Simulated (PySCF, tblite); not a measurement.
# C34H52B4O8: electronic excitations, NMR shifts

Aim: compute the electronic excitations, NMR shifts of C34H52B4O8 (`CC1(C)OB(c2ccc(B3OC(C)(C)C(C)(C)O3)c3c(B4OC(C)(C)C(C)(C)O4)ccc(B4OC(C)(C)C(C)(C)O4)c23)OC1(C)C`).

Programs: tblite 0.8.0 and PySCF 2.14.0, with routines of our own; each step states its level. All values are computed. Atoms count from 0.

## (1) The system as given

98 atoms, charge 0, multiplicity 1; geometry from: force field, distance geometry or constructed start.

## (2) Relaxing the molecule with GFN2-xTB

What the job is given:

```
{"job": {"kind": "relax", "xc": "GFN2-xTB", "basis": "xTB"}, "charge": 0, "multiplicity": 1}
C     -1.251500     0.480100    -5.281000
C     -2.382500     0.961500    -4.337800
C     -3.621100     1.247600    -5.196300
O     -2.734000    -0.108900    -3.495000
B     -2.396100     0.388200    -2.162800
C     -1.271200    -0.358900    -1.333300
C     -0.705900    -1.499700    -1.914400
C      0.447700    -2.068200    -1.383800
C      1.138100    -1.452400    -0.338600
B      2.251500    -2.313100     0.393500
O      2.452300    -3.693400    -0.024700
C      2.123200    -4.420500     1.138400
C      0.899300    -5.308900     0.829800
C      3.327800    -5.356200     1.406000
C      1.871100    -3.348200     2.305100
C      2.585100    -3.687700     3.640100
C      0.373800    -3.118400     2.649900
O      2.404000    -2.148500     1.829500
C      0.663800    -0.200000     0.168300
C      1.451000     0.666600     0.985700
B      3.034500     0.709400     0.930000
O      3.729000     1.815800     1.565800
C      4.376500     2.449800     0.490000
C      5.857300     2.562200     0.882500
C      3.810400     3.881000     0.352500
C      4.126200     1.528800    -0.803700
C      3.060700     2.080100    -1.792800
C      5.405100     1.262100    -1.637800
O      3.681700     0.297400    -0.313800
C      0.816900     1.688700     1.703100
C     -0.550000     1.884300     1.595500
C     -1.317300     1.143900     0.686100
B     -2.896600     1.217100     0.843900
O     -3.448600     1.989500     1.949100
C     -4.118300     1.016200     2.705600
C     -5.560000     1.541800     2.901300
C     -3.457300     0.949300     4.099300
C     -4.045300    -0.354400     1.885700
C     -3.007700    -1.383300     2.436500
C     -5.399100    -1.101500     1.784600
O     -3.659000     0.001500     0.593200
C     -0.658400     0.196100    -0.162100
O     -2.422200     1.845000    -2.111800
C     -1.956800     2.179900    -3.388900
C     -0.428400     2.423700    -3.290900
C     -2.600500     3.533200    -3.781500
H     -1.613900    -0.351600    -5.920900
H     -0.388700     0.093400    -4.707400
H     -0.923100     1.310700    -5.940600
H     -3.427600     2.058300    -5.931400
H     -3.923800     0.333500    -5.761100
H     -4.485000     1.528000    -4.558900
H     -1.157800    -1.968900    -2.778300
H      0.789400    -3.006200    -1.813500
H      0.590900    -5.877800     1.728500
H      0.049800    -4.702000     0.452700
H      1.154600    -6.044800     0.021200
H      4.256800    -4.760100     1.567100
H      3.140100    -6.010200     2.290800
H      3.506400    -6.010500     0.529600
H      2.360400    -2.913200     4.401300
H      3.693300    -3.698900     3.508400
H      2.247300    -4.669000     4.027100
H     -0.077600    -4.022600     3.107800
H      0.276700    -2.279400     3.374300
H     -0.219300    -2.838400     1.752100
H      6.451400     3.101600     0.105000
H      6.303900     1.561600     1.072200
H      5.956500     3.132900     1.827200
H      4.266800     4.397900    -0.508100
H      2.705600     3.863300     0.239600
H      4.025000     4.463900     1.271300
H      3.405900     3.014700    -2.272100
H      2.094200     2.274200    -1.280400
H      2.862000     1.333300    -2.595500
H      6.172500     0.705000    -1.051400
H      5.839500     2.213700    -2.007300
H      5.167300     0.629500    -2.514900
H      1.378000     2.341600     2.348800
H     -1.015400     2.622600     2.239000
H     -5.546200     2.532900     3.401000
H     -6.163700     0.851400     3.542000
H     -6.061700     1.676800     1.929400
H     -3.562800     1.922100     4.628100
H     -3.943700     0.171300     4.729100
H     -2.371900     0.752700     4.023600
H     -3.311000    -1.763100     3.434500
H     -2.000500    -0.931300     2.513400
H     -2.923800    -2.243900     1.748600
H     -5.270000    -2.047700     1.206800
H     -6.147600    -0.498400     1.240600
H     -5.776700    -1.366200     2.790100
H     -0.208400     3.201200    -2.529000
H     -0.010500     2.769200    -4.265600
H      0.116700     1.507400    -2.983200
H     -2.307500     3.819300    -4.810400
H     -3.707900     3.495100    -3.698400
H     -2.260600     4.336500    -3.090300
```

The run is started by

```bash
$ OMP_NUM_THREADS=8 python large_run.py task.json out
```

The driver reads the jobs from task.json and runs them one after another.

What it wrote:

```text
step      E/eV     max force
  0   -3729.50049    3.026
  1   -3730.77883    1.607
  2   -3731.29413    0.915
  3   -3731.44493    0.593
  4   -3731.67033    0.441
  5   -3731.73061    0.383
  6   -3731.82539    0.351
  7   -3731.85460    0.272
  8   -3731.87533    0.182
  9   -3731.89109    0.151
 10   -3731.91110    0.208
 11   -3731.92815    0.195
 12   -3731.94407    0.164
 13   -3731.96066    0.169
 14   -3731.97994    0.200
 15   -3732.00042    0.222
 16   -3732.02203    0.205
 17   -3732.04565    0.216
 18   -3732.07207    0.186
 19   -3732.09927    0.256
 20   -3732.12237    0.283
 21   -3732.13962    0.219
 22   -3732.15463    0.155
 23   -3732.17170    0.186
 24   -3732.19373    0.208
 25   -3732.22461    0.308
 26   -3732.26753    0.365
 27   -3732.32014    0.340
 28   -3732.37321    0.230
 29   -3732.41405    0.206
 30   -3732.44051    0.253
 31   -3732.46248    0.245
 32   -3732.48104    0.169
 33   -3732.49499    0.143
 34   -3732.50906    0.195
 35   -3732.52822    0.289
 36   -3732.55127    0.282
 37   -3732.57388    0.192
 38   -3732.59405    0.194
 39   -3732.61475    0.186
 40   -3732.64262    0.287
 41   -3732.67636    0.294
 42   -3732.71385    0.198
 43   -3732.74858    0.210
 44   -3732.78029    0.180
 45   -3732.80383    0.194
 46   -3732.82057    0.149
 47   -3732.83582    0.136
 48   -3732.84831    0.125
 49   -3732.86120    0.119
 50   -3732.87110    0.137
 51   -3732.88571    0.099
 52   -3732.88969    0.073
 53   -3732.89475    0.071
 54   -3732.89728    0.071
 55   -3732.90332    0.085
 56   -3732.90797    0.077
 57   -3732.91331    0.083
 58   -3732.91826    0.088
 59   -3732.92296    0.077
 60   -3732.92672    0.068
 61   -3732.93024    0.068
 62   -3732.93400    0.071
 63   -3732.93771    0.079
 64   -3732.94072    0.074
 65   -3732.94311    0.068
 66   -3732.94539    0.057
 67   -3732.94770    0.056
 68   -3732.94971    0.053
 69   -3732.95151    0.061
 70   -3732.95390    0.078
 71   -3732.95802    0.090
 72   -3732.96481    0.104
 73   -3732.97386    0.115
 74   -3732.98312    0.112
 75   -3732.99182    0.111
 76   -3733.00128    0.121
 77   -3733.01239    0.137
 78   -3733.02386    0.138
 79   -3733.03339    0.120
 80   -3733.04060    0.085
 81   -3733.04654    0.094
 82   -3733.05175    0.084
 83   -3733.05617    0.080
 84   -3733.06037    0.081
 85   -3733.06562    0.090
 86   -3733.07330    0.117
 87   -3733.08398    0.137
 88   -3733.09694    0.139
 89   -3733.11072    0.155
 90   -3733.12497    0.152
 91   -3733.14080    0.179
 92   -3733.15950    0.196
 93   -3733.18082    0.197
 94   -3733.20243    0.199
 95   -3733.22183    0.141
 96   -3733.23898    0.152
 97   -3733.25321    0.279
 98   -3733.27133    0.189
 99   -3733.29065    0.169
100   -3733.31414    0.146
101   -3733.33081    0.171
102   -3733.35998    0.229
103   -3733.39096    0.230
104   -3733.42474    0.186
105   -3733.45138    0.159
106   -3733.47142    0.144
107   -3733.48536    0.130
108   -3733.49635    0.149
109   -3733.51023    0.160
110   -3733.52908    0.127
111   -3733.54773    0.159
112   -3733.55982    0.143
113   -3733.57489    0.142
114   -3733.59076    0.152
115   -3733.60804    0.163
116   -3733.62400    0.149
117   -3733.64053    0.160
118   -3733.65720    0.194
119   -3733.67504    0.206
120   -3733.69557    0.200
121   -3733.72842    0.239
122   -3733.75728    0.269
123   -3733.79902    0.225
124   -3733.82946    0.185
125   -3733.85030    0.165
126   -3733.86561    0.140
127   -3733.88279    0.151
128   -3733.89512    0.174
129   -3733.90474    0.219
130   -3733.91857    0.160
131   -3733.93322    0.105
132   -3733.94493    0.102
133   -3733.95744    0.149
134   -3733.96610    0.124
135   -3733.97381    0.093
136   -3733.98162    0.095
137   -3733.98998    0.097
138   -3733.99669    0.093
139   -3734.00107    0.084
140   -3734.00414    0.066
141   -3734.00697    0.080
142   -3734.00985    0.070
143   -3734.01271    0.076
144   -3734.01555    0.080
145   -3734.01876    0.084
146   -3734.02278    0.108
147   -3734.02802    0.113
148   -3734.03435    0.091
149   -3734.04110    0.090
150   -3734.04704    0.080
151   -3734.05135    0.067
152   -3734.05431    0.057
153   -3734.05681    0.054
154   -3734.05930    0.064
155   -3734.06157    0.058
156   -3734.06342    0.049
157   -3734.06498    0.050
158   -3734.06657    0.054
159   -3734.06832    0.059
160   -3734.07015    0.061
161   -3734.07188    0.059
162   -3734.07351    0.044
163   -3734.07507    0.051
164   -3734.07645    0.047
165   -3734.07751    0.039
166   -3734.07839    0.038
167   -3734.07929    0.042
168   -3734.08029    0.036
169   -3734.08121    0.037
170   -3734.08193    0.037
171   -3734.08258    0.034
172   -3734.08338    0.032
173   -3734.08436    0.039
174   -3734.08549    0.045
175   -3734.08671    0.046
176   -3734.08807    0.046
177   -3734.08955    0.040
178   -3734.09099    0.042
179   -3734.09222    0.044
180   -3734.09334    0.043
181   -3734.09454    0.042
182   -3734.09589    0.043
183   -3734.09712    0.043
184   -3734.09812    0.040
185   -3734.09895    0.039
186   -3734.09979    0.032
187   -3734.10058    0.034
188   -3734.10119    0.030
189   -3734.10163    0.023
190   -3734.10200    0.019
```

The steps of the relaxation:

| step | energy from step 0 (eV) | largest force (eV/Å) |
| --- | --- | --- |
| 0 | 0.0000 | 3.0261 |
| 1 | -1.2783 | 1.6074 |
| 2 | -1.7936 | 0.9146 |
| 3 | -1.9444 | 0.5931 |
| 4 | -2.1698 | 0.4414 |
| 5 | -2.2301 | 0.3821 |
| 6 | -2.3249 | 0.3508 |
| 7 | -2.3541 | 0.2718 |
| 8 | -2.3748 | 0.1812 |
| 24 | -2.6932 | 0.2083 |
| 40 | -3.1421 | 0.2861 |
| 56 | -3.4075 | 0.0770 |
| 72 | -3.4643 | 0.1039 |
| 88 | -3.5965 | 0.1389 |
| 105 | -3.9509 | 0.1592 |
| 121 | -4.2279 | 0.2388 |
| 137 | -4.4895 | 0.0970 |
| 153 | -4.5563 | 0.0540 |
| 169 | -4.5807 | 0.0368 |
| 186 | -4.5993 | 0.0327 |
| 187 | -4.6001 | 0.0346 |
| 188 | -4.6007 | 0.0305 |
| 189 | -4.6011 | 0.0226 |
| 190 | -4.6015 | 0.0195 |

Distances of close pairs at the start and the end, largest changes first:

| bond | before (Å) | after (Å) | change (Å) |
| --- | --- | --- | --- |
| O3–B4 | 1.462 | 1.368 | -0.093 |
| B20–O28 | 1.461 | 1.372 | -0.089 |
| B32–O33 | 1.457 | 1.368 | -0.089 |
| B9–O10 | 1.456 | 1.368 | -0.088 |
| B4–O42 | 1.458 | 1.372 | -0.086 |
| B20–O21 | 1.453 | 1.368 | -0.085 |
| B32–O40 | 1.457 | 1.372 | -0.085 |
| B9–O17 | 1.453 | 1.372 | -0.082 |

The next job starts from the end point, and lists it.

## (3) Electronic excitations: TDA CAM-B3LYP/def2-SVP

What the job is given:

```
{"job": {"kind": "uv", "basis": "def2-SVP", "grid": 1, "kgrid": 0, "vcut": 1.5, "nstates": 6, "ntriplets": 2, "tda": true, "delta": [], "pop": true, "xc": "CAM-B3LYP"}, "charge": 0, "multiplicity": 1}
C     -3.287708     1.489745    -5.335994
C     -3.534313     1.371084    -3.833657
C     -5.025271     1.124726    -3.579565
O     -2.829525     0.236749    -3.327413
B     -2.270944     0.563297    -2.121737
C     -1.257099    -0.329290    -1.340077
C     -0.677027    -1.436507    -1.919101
C      0.420174    -2.071840    -1.317369
C      1.124867    -1.456899    -0.305992
B      2.146269    -2.244608     0.572616
O      2.589395    -3.511305     0.304687
C      3.343427    -3.983452     1.421614
C      2.999216    -5.447994     1.683683
C      4.825182    -3.866770     1.048581
C      2.931563    -2.993385     2.569654
C      4.054877    -2.578945     3.517371
C      1.750523    -3.508637     3.405700
O      2.454152    -1.858706     1.852434
C      0.655114    -0.197024     0.165958
C      1.457137     0.676817     0.955348
B      2.999196     0.684110     0.714442
O      3.875241     1.549363     1.310587
C      5.158509     1.402706     0.701736
C      6.019223     0.570473     1.657735
C      5.789831     2.780544     0.514283
C      4.832762     0.637854    -0.630639
C      4.601046     1.579739    -1.821777
C      5.848672    -0.424889    -1.044124
O      3.575587     0.030547    -0.345395
C      0.827099     1.697354     1.632918
C     -0.570526     1.819519     1.611483
C     -1.327093     1.117518     0.699299
B     -2.877054     1.001516     0.838897
O     -3.637516     1.728425     1.713308
C     -4.968621     1.211268     1.710662
C     -5.819757     2.166358     0.867408
C     -5.500106     1.181253     3.141830
C     -4.799268    -0.197183     1.036788
C     -4.581800    -1.326071     2.055704
C     -5.923527    -0.610039     0.089438
O     -3.577067    -0.057359     0.317968
C     -0.656633     0.201427    -0.161782
O     -2.451975     1.889504    -1.821720
C     -2.962409     2.554281    -2.973676
C     -1.768222     3.252994    -3.640771
C     -3.978243     3.616094    -2.559038
H     -3.705268     0.616935    -5.830908
H     -2.226035     1.525077    -5.557047
H     -3.771198     2.380836    -5.727680
H     -5.634970     1.930973    -3.977621
H     -5.309186     0.189601    -4.056775
H     -5.198475     1.022507    -2.511828
H     -1.100215    -1.834504    -2.830224
H      0.743601    -3.041415    -1.668135
H      3.522883    -5.802913     2.567511
H      1.930755    -5.581787     1.816422
H      3.308204    -6.041902     0.827469
H      5.065955    -2.826570     0.846492
H      5.463453    -4.248557     1.840704
H      5.002734    -4.435021     0.138303
H      3.647901    -1.902310     4.264714
H      4.846681    -2.055832     2.992171
H      4.469002    -3.450573     4.017788
H      2.042275    -4.351768     4.025201
H      1.407221    -2.697880     4.044140
H      0.924890    -3.790748     2.757186
H      7.029234     0.450917     1.276197
H      5.559192    -0.403305     1.802254
H      6.055945     1.071527     2.622160
H      6.741870     2.689308    -0.002321
H      5.133824     3.438559    -0.046326
H      5.958735     3.227566     1.490672
H      5.526382     2.052718    -2.137911
H      3.863502     2.336378    -1.566117
H      4.200711     0.992487    -2.645205
H      5.929919    -1.211308    -0.301702
H      6.825336     0.026630    -1.199085
H      5.518489    -0.879624    -1.974648
H      1.421424     2.387466     2.213784
H     -1.065361     2.494834     2.294025
H     -5.744531     3.165930     1.289233
H     -6.861738     1.859606     0.851422
H     -5.427198     2.199622    -0.145221
H     -5.561662     2.200209     3.515067
H     -6.491657     0.736948     3.166159
H     -4.835948     0.623453     3.793958
H     -5.488497    -1.529215     2.618191
H     -3.771724    -1.071283     2.734368
H     -4.290699    -2.222816     1.513283
H     -5.701280    -1.596842    -0.308994
H     -6.012236     0.073901    -0.747604
H     -6.869461    -0.649526     0.623585
H     -1.316787     3.925014    -2.914451
H     -2.081613     3.825263    -4.509002
H     -1.016711     2.522000    -3.928271
H     -4.419588     4.079124    -3.437857
H     -4.763831     3.195974    -1.940283
H     -3.468345     4.379725    -1.976984
```

Method: TDA CAM-B3LYP/def2-SVP, vertical, gas phase, core orbitals frozen in the response, virtual orbitals cut by energy.

What it wrote:

```text
start: PBE on a coarse grid of 75608 points
cycle   1  E = -2023.1167342668  dE =  5.816e+00  |g| = 2.041e+00  |ddm| = 1.169e+01
cycle   2  E = -2021.2695098399  dE =  1.847e+00  |g| = 3.620e+00  |ddm| = 7.969e+00
cycle   3  E = -2023.9817465044  dE = -2.712e+00  |g| = 5.286e-01  |ddm| = 5.964e+00
cycle   4  E = -2024.0417035857  dE = -5.996e-02  |g| = 1.415e-01  |ddm| = 7.280e-01
cycle   5  E = -2024.0444679823  dE = -2.764e-03  |g| = 8.993e-02  |ddm| = 2.522e-01
cycle   6  E = -2024.0463976032  dE = -1.930e-03  |g| = 2.891e-02  |ddm| = 1.488e-01
cycle   7  E = -2024.0466055920  dE = -2.080e-04  |g| = 7.161e-03  |ddm| = 4.533e-02
final grid: 320169 points
cycle   8  E = -2026.0880160188  dE = -3.215e-02  |g| = 1.540e-01  |ddm| = 9.517e-01
cycle   9  E = -2026.0868715317  dE =  1.144e-03  |g| = 1.800e-01  |ddm| = 2.883e-01
cycle  10  E = -2026.0927027164  dE = -5.831e-03  |g| = 1.355e-02  |ddm| = 1.706e-01
cycle  11  E = -2026.0927550110  dE = -5.229e-05  |g| = 5.008e-03  |ddm| = 2.590e-02
cycle  12  E = -2026.0927617593  dE = -6.748e-06  |g| = 1.012e-03  |ddm| = 1.001e-02
cycle  13  E = -2026.0927606069  dE =  1.152e-06  |g| = 6.758e-04  |ddm| = 2.348e-03
cycle  14  E = -2026.0927614700  dE = -8.631e-07  |g| = 2.239e-04  |ddm| = 1.342e-03
cycle  15  E = -2026.0927604270  dE =  1.043e-06  |g| = 8.057e-05  |ddm| = 5.944e-04
converged SCF energy = -2026.0927604270

Static polarisability (au): isotropic 425.730, principal 371.596 394.993 510.601

Singlet excitations
state   eV       nm        f      main configurations
  1   4.0741    304.3   0.36553   H->L 0.92
  2   4.1677    297.5   0.04362   H-1->L 0.69, H->L+2 0.28
  3   5.3000    233.9   0.00132   H-2->L 0.66, H->L+1 0.32
  4   5.3629    231.2   0.08873   H->L+1 0.63, H-2->L 0.31
  5   5.5201    224.6   0.45085   H->L+2 0.60, H-1->L 0.20
  6   5.6893    217.9   0.00000   H-1->L+1 0.69, H-2->L+2 0.24

Triplet excitations (Tamm-Dancoff, eV): 2.5826 3.4492
```

Wall time 3.6 min (8 threads of Arm Neoverse V1, shared host); peak memory 6.1 GiB.

Frontier orbitals and where they lie:

| orbital | eV | atoms |
| --- | --- | --- |
| HOMO−4 | -8.87 | O40 9 %, O42 9 %, O28 8 % |
| HOMO−3 | -8.87 | O28 8 %, O17 8 %, O42 8 % |
| HOMO−2 | -8.20 | C19 13 %, C31 13 %, C8 13 % |
| HOMO−1 | -7.33 | C18 20 %, C41 20 %, C30 14 % |
| HOMO | -6.69 | C8 14 %, C5 14 %, C19 14 % |
| LUMO | -0.26 | C31 11 %, C19 11 %, C5 11 % |
| LUMO+1 | 1.32 | B9 9 %, B4 9 %, B32 9 % |
| LUMO+2 | 1.36 | C41 20 %, C18 20 %, C29 12 % |
| LUMO+3 | 2.23 |  |

With each of the 6 states as a Gaussian band of 0.4 eV half-width at 1/e, the curve within the window shown has maxima at 304 nm (ε 16,000), 226 nm (ε 21,000) L/(mol cm). Beyond the last state computed it falls off for lack of states. The curve at chosen wavelengths:

```tsv
nm	ε (L/mol/cm)
207	4923
213	11362
219	18205
225	21422
231	19414
237	14115
243	8540
249	4507
255	2375
261	1863
267	2676
273	4619
279	7430
284	10100
290	13142
296	15400
302	16434
308	16138
314	14717
320	12567
326	10121
332	7740
338	5653
344	3964
350	2681
356	1756
```

Leading natural transition orbitals of singlet state 5: the hole lies on 4 C atoms about 13 % each; the particle on C18, C41 about 23 % each; 4 C atoms about 7 % each.

Leading natural transition orbitals of singlet state 1: the hole lies on 4 C atoms about 13 % each; the particle on 4 C atoms about 11 % each; 4 C atoms about 7 % each.

Further results of this job:

| property | computed |
| --- | --- |
| dipole moment (D) | 0.01 |
| polarisability (Å³) | 63.09 |
| HOMO–LUMO gap (eV) | 6.43 |
| −ε(HOMO) (eV) | 6.69 |

The fields below are evaluated on a grid from the run's orbitals.

Frontier orbitals at CAM-B3LYP/def2-SVP, with the share of their density that lies nearest to each atom:

| orbital | energy (eV) | lies on |
| --- | --- | --- |
| HOMO | -6.69 | 4 C atoms about 14 % each; 4 C atoms about 6 % each |
| LUMO | -0.26 | 4 C atoms about 11 % each; 4 C atoms about 7 % each |

ELF in a plane through or near 14 of the atoms.

Values, 10 rows by 14 columns:
```
0.00 0.00 0.00 0.00 0.00 0.00 0.00 0.00 0.00 0.00 0.00 0.00 0.00 0.00
0.00 0.00 0.00 0.12 0.60 0.01 0.00 0.00 0.00 0.09 0.85 0.00 0.00 0.00
0.00 0.00 0.83 0.04 0.74 0.41 0.01 0.00 0.28 0.35 0.87 0.16 0.02 0.00
0.00 0.00 0.69 0.64 0.46 0.05 0.00 0.00 0.01 0.25 0.47 0.53 0.02 0.00
0.00 0.00 0.21 0.18 0.80 0.40 0.39 0.41 0.08 0.71 0.07 0.06 0.01 0.00
0.00 0.00 0.04 0.03 0.31 0.13 0.60 0.64 0.27 0.25 0.02 0.01 0.00 0.00
0.00 0.00 0.03 0.31 0.78 0.64 0.04 0.06 0.04 0.63 0.42 0.83 0.01 0.00
0.00 0.00 0.91 0.18 0.82 0.55 0.02 0.00 0.04 0.59 0.26 0.98 0.57 0.00
0.00 0.00 0.00 0.47 0.99 0.12 0.00 0.00 0.02 0.30 0.94 0.00 0.00 0.00
0.00 0.00 0.00 0.00 0.00 0.00 0.00 0.00 0.00 0.00 0.00 0.00 0.00 0.00
```
The map spans 18.6 Å across and 14.7 Å up, centred on the molecule. Atoms in the plane (x, y in Å): C14 (-4.2, -2.6), C16 (-3.4, -3.9), O17 (-3.2, -1.6), C18 (-0.7, 0.0), O28 (-3.2, 1.6), O40 (3.2, -1.6), C41 (0.7, 0.0), O42 (3.2, 1.6), C43 (4.2, 2.6), C44 (3.4, 3.9), H63 (-4.1, -4.8), H76 (-6.1, 3.3), H91 (6.1, -3.3), H93 (4.1, 4.8).

On the surface of density 0.002 e/bohr³ the electrostatic potential runs from -1.59 V near O28 to 0.76 V near H76.

(Part 1 of 2 ends here.)
